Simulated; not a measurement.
# Cl₂ on a two-dimensional sheet of GaN of the honeycomb type: bond length against height over the surface

Program: an electronic-structure code. Level of theory: DFT PBE+D3(BJ), scalar-relativistic, plane waves, PAW. These are calculated values, not measurements.

## (1) The structure to begin with

The structure is hexagonal, space group P-6m2 (No. 187). Conventional cell: a = 3.207 Å, b = 3.207 Å, c = 28.000 Å, α = 90.00°, β = 90.00°, γ = 120.00°. Around Ga (site symmetry -6m2) lie 3 N at 1.85 Å. Around N (site symmetry -6m2) lie 3 Ga at 1.85 Å.

Coordinates:

```
CELL_PARAMETERS angstrom
3.20666 0.00000 0.00000
-1.60333 2.77705 0.00000
0.00000 0.00000 28.00000
ATOMIC_POSITIONS crystal
Ga 0.33333 0.66667 0.50000
N 0.66667 0.33333 0.50000
```

This sheet was relaxed beforehand with the same method; its gap on the mesh is 2.18 eV.

## (3) Setting up the map

Atoms count from 1 in the order of the input.

Cl2 lies flat over one site of a rigid substrate while its bond length and height are varied.

First coordinate, distance Cl9-Cl10: 8 values from 1.900 to 3.900 Å. Second coordinate, height of the Cl2 axis above the plane of Ga1: 8 values from 0.80 to 3.60 Å.

Nothing else is relaxed. Points are written as (first, second).

(The set-up runs are not shown.)

## (4) Grid point (1.900 Å, 3.00 Å)

The input, input.yaml:

```yaml
crystal:
  lattice:
    - [6.4133181305, 0.0, 0.0]
    - [-3.2066590652, 5.5540964235, 0.0]
    - [0.0, 0.0, 18.0]
  atoms:
    - { symbol: Ga, position: [0.1666666667, 0.3333333333, 0.2222222222] }
    - { symbol: Ga, position: [0.1666666667, 0.8333333333, 0.2222222222] }
    - { symbol: Ga, position: [0.6666666667, 0.3333333333, 0.2222222222] }
    - { symbol: Ga, position: [0.6666666667, 0.8333333333, 0.2222222222] }
    - { symbol: "N", position: [0.3333333333, 0.1666666667, 0.2222222222] }
    - { symbol: "N", position: [0.3333333333, 0.6666666667, 0.2222222222] }
    - { symbol: "N", position: [0.8333333333, 0.1666666667, 0.2222222222] }
    - { symbol: "N", position: [0.8333333333, 0.6666666667, 0.2222222222] }
    - { symbol: Cl, position: [0.8981292101, 0.8981292885, 0.3888888889] }
    - { symbol: Cl, position: [0.6018707899, 0.6018707115, 0.3888888889] }
basis:
  ecutwfc: 420
kpoints:
  mp_grid: { grid: [6, 6, 1] }
hamiltonian:
  xc: pbe
  dispersion: d3bj
scf:
  occupations: { method: gaussian, width: 0.05 }
output:
  forces: true
  eigenvalues: true
efield:
  axis: 3
  dipole_correction: true
  ramp_width: 0.04
```

Launch:

```
> dft run input.yaml --threads 1 --pin off --max-ram 3072MiB --backend cpu --events-out ev --progress --plain --runs-dir out
```

What time and memory should one allow on 1 thread of Arm Neoverse V2, shared host?

About 37 s, with a peak of 0.79 GiB.
